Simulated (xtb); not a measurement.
**C2H5NSiZn (SMILES N=C=[CH][Zn][SiH3]) at GFN2-xTB**

What is the vertical ionisation energy of C2H5NSiZn at GFN2-xTB? 

The calculation is run with xtb 6.7.1.

19 further runs of the same task are left out: 19 set aside as unsound or not needed.

## (1) Starting point

C2H5NSiZn has 10 atoms, charge 0, and is taken as a singlet. SMILES: `N=C=[CH][Zn][SiH3]`. Geometry: a GFN2-xTB relaxation, a rough one for these elements and not checked as a minimum.

Bond lengths: N1–C2 1.225 Å, C2–C3 1.286 Å, C3–Zn4 2.025 Å, Zn4–Si5 2.396 Å, N1–H6 1.009 Å, C3–H7 1.075 Å, Si5–H8 1.470 Å, Si5–H9 1.468 Å, Si5–H10 1.470 Å. Some angles: N1–C2–C3 169.7°, C2–C3–Zn4 111.4°, C3–Zn4–Si5 166.4°, C2–N1–H6 121.9°, C2–C3–H7 121.3°, Zn4–C3–H7 127.3°, Zn4–Si5–H8 112.9°, Zn4–Si5–H9 114.9°, Zn4–Si5–H10 113.8°, H8–Si5–H9 104.9°.

## (2) Energy and gradient at GFN2-xTB

Input file coord:

```
$coord angs
    -2.7773400    -0.0719600    -1.2729000  N
    -1.7606400    -0.7551600    -1.3022300  C
    -0.5938800    -1.2823600    -1.4192100  C
     0.7497500    -0.3779400    -0.2039700  Zn
     1.8787000     0.9614600     1.4302300  Si
    -3.5381200    -0.2757000    -0.6424000  H
    -0.4110400    -2.0866300    -2.1082100  H
     1.2899000     2.2995800     1.5799500  H
     3.3009700     1.2026800     1.1555900  H
     1.8617000     0.3860200     2.7831400  H
$end
```

Run with:

```sh
$ xtb --json --grad --gfn 2 -- coord | tee out.txt
```

Output:

```text
* xtb version 6.7.1
[...]
          :  # basis functions                  31          :
[...]
          :  # electrons                        24          :
[...]
          :  Hamiltonian                  GFN2-xTB          :
[...]
          :  net charge                          0          :
          :  unpaired electrons                  0          :
[...]
   *** convergence criteria satisfied after 13 iterations ***
[...]
         ::                     SUMMARY                     ::
         :::::::::::::::::::::::::::::::::::::::::::::::::::::
         :: total energy             -11.940802104953 Eh    ::
         :: gradient norm              0.000863863920 Eh/a0 ::
         :: HOMO-LUMO gap              3.502362571021 eV    ::
         ::.................................................::
         :: SCC energy               -12.133789021968 Eh    ::
         :: -> isotropic ES            0.046328253970 Eh    ::
         :: -> anisotropic ES          0.006946738795 Eh    ::
         :: -> anisotropic XC          0.013062460809 Eh    ::
         :: -> dispersion             -0.005645871425 Eh    ::
         :: repulsion energy           0.192986917015 Eh    ::
         :: add. restraining           0.000000000000 Eh    ::
         :: total charge              -0.000000000000 e     ::
         :::::::::::::::::::::::::::::::::::::::::::::::::::::
[...]
        12        2.0000           -0.3445214              -9.3749 (HOMO)
        13                         -0.2158119              -5.8725 (LUMO)
[...]
     #   Z          covCN         q      C6AA      α(0)
     1   7 N        1.772    -0.310    28.859     7.955
     2   6 C        1.967     0.094    28.729     8.656
     3   6 C        2.735    -0.215    33.699     9.504
     4  30 Zn       1.801     0.185   123.097    21.673
     5  14 Si       3.649     0.361   101.041    19.273
     6   1 H        0.860     0.149     1.406     1.857
     7   1 H        0.926     0.061     2.189     2.313
     8   1 H        0.917    -0.107     5.803     3.768
     9   1 H        0.917    -0.109     5.883     3.794
    10   1 H        0.916    -0.109     5.888     3.795
[...]
molecular dipole:
                 x           y           z       tot (Debye)
 q only:        0.734      -0.155       0.443
   full:        0.595      -0.403       0.498       2.222
molecular quadrupole (traceless):
[...]
          | TOTAL ENERGY              -11.940802104953 Eh   |
          | GRADIENT NORM               0.000863863920 Eh/α |
          | HOMO-LUMO GAP               3.502362571021 eV   |
           -------------------------------------------------
[...]
```

Standard error:

```text
normal termination of xtb
```

Run time: 0.043 s. Hardware: 1 thread of Intel Xeon Platinum 8488C (Sapphire Rapids), shared host.

## (3) The doublet cation, same level

Input file .CHRG:

```
1
```

Input file .UHF:

```
1
```

Input file input.xyz:

```xyz
10

N     -2.77734000    -0.07196000    -1.27290000
C     -1.76064000    -0.75516000    -1.30223000
C     -0.59388000    -1.28236000    -1.41921000
Zn     0.74975000    -0.37794000    -0.20397000
Si     1.87870000     0.96146000     1.43023000
H     -3.53812000    -0.27570000    -0.64240000
H     -0.41104000    -2.08663000    -2.10821000
H      1.28990000     2.29958000     1.57995000
H      3.30097000     1.20268000     1.15559000
H      1.86170000     0.38602000     2.78314000
```

Run with:

```sh
$ xtb input.xyz --gfn 2 --grad > xtb.out 2> xtb.err
```

Output:

```text
* xtb version 6.7.1
[...]
          :  # basis functions                  31          :
[...]
          :  # electrons                        23          :
[...]
          :  Hamiltonian                  GFN2-xTB          :
[...]
          :  net charge                          1          :
          :  unpaired electrons                  1          :
[...]
   *** convergence criteria satisfied after 17 iterations ***
[...]
         ::                     SUMMARY                     ::
         :::::::::::::::::::::::::::::::::::::::::::::::::::::
         :: total energy             -11.493364800437 Eh    ::
         :: gradient norm              0.056174028679 Eh/a0 ::
         :: HOMO-LUMO gap              3.714694426320 eV    ::
         ::.................................................::
         :: SCC energy               -11.686351717452 Eh    ::
         :: -> isotropic ES            0.133331957389 Eh    ::
         :: -> anisotropic ES         -0.008158860575 Eh    ::
         :: -> anisotropic XC          0.014866709620 Eh    ::
         :: -> dispersion             -0.004713335942 Eh    ::
         :: repulsion energy           0.192986917015 Eh    ::
         :: add. restraining           0.000000000000 Eh    ::
         :: total charge               1.000000000000 e     ::
         :::::::::::::::::::::::::::::::::::::::::::::::::::::
[...]
        12        1.0802           -0.5485427             -14.9266 (HOMO)
        13                         -0.4120302             -11.2119 (LUMO)
[...]
     #   Z          covCN         q      C6AA      α(0)
     1   7 N        1.772    -0.166    25.356     7.456
     2   6 C        1.967     0.134    27.792     8.513
     3   6 C        2.735    -0.113    30.846     9.093
     4  30 Zn       1.801     0.265   122.027    21.579
     5  14 Si       3.649     0.472    98.216    19.002
     6   1 H        0.860     0.232     0.957     1.532
     7   1 H        0.926     0.164     1.300     1.783
     8   1 H        0.917     0.003     3.012     2.714
     9   1 H        0.917     0.005     2.970     2.696
    10   1 H        0.916     0.004     2.996     2.707
[...]
molecular dipole:
                 x           y           z       tot (Debye)
 q only:        0.978       0.033       0.651
   full:        0.919      -0.284       0.577       2.852
molecular quadrupole (traceless):
[...]
          | TOTAL ENERGY              -11.493364800437 Eh   |
          | GRADIENT NORM               0.056174028679 Eh/α |
          | HOMO-LUMO GAP               3.714694426320 eV   |
           -------------------------------------------------
[...]
```

Standard error:

```text
normal termination of xtb
```

It took 0.043 s on 1 thread of Intel Xeon Platinum 8488C (Sapphire Rapids), shared host.

## (4) What came out

Level: GFN2-xTB.

```
                                          quantity          value
                   singlet C2H5NSiZn: total energy   -11.94080 Eh
                  singlet C2H5NSiZn: dipole moment         2.22 D
                    singlet C2H5NSiZn: HOMO energy       -9.37 eV
                    singlet C2H5NSiZn: LUMO energy       -5.87 eV
                  singlet C2H5NSiZn: HOMO–LUMO gap        3.50 eV
              singlet C2H5NSiZn: dispersion energy  -14.82 kJ/mol
       singlet C2H5NSiZn: largest force on an atom     0.034 eV/Å
 singlet C2H5NSiZn: mean polarisability (D4 model)     82.6 bohr³
                      doublet cation: total energy   -11.49336 Eh
       doublet cation: HOMO energy (partly filled)      -14.93 eV
                       doublet cation: LUMO energy      -11.21 eV
                 doublet cation: dispersion energy  -12.37 kJ/mol
          doublet cation: largest force on an atom     1.671 eV/Å
    doublet cation: mean polarisability (D4 model)     77.1 bohr³
vertical ionisation energy (to the doublet cation)      12.175 eV
```

What this shows: The vertical ionisation energy comes to 12.18 eV (281 kcal/mol). No empirical shift is applied, and without it xTB methods put this difference several eV too high.
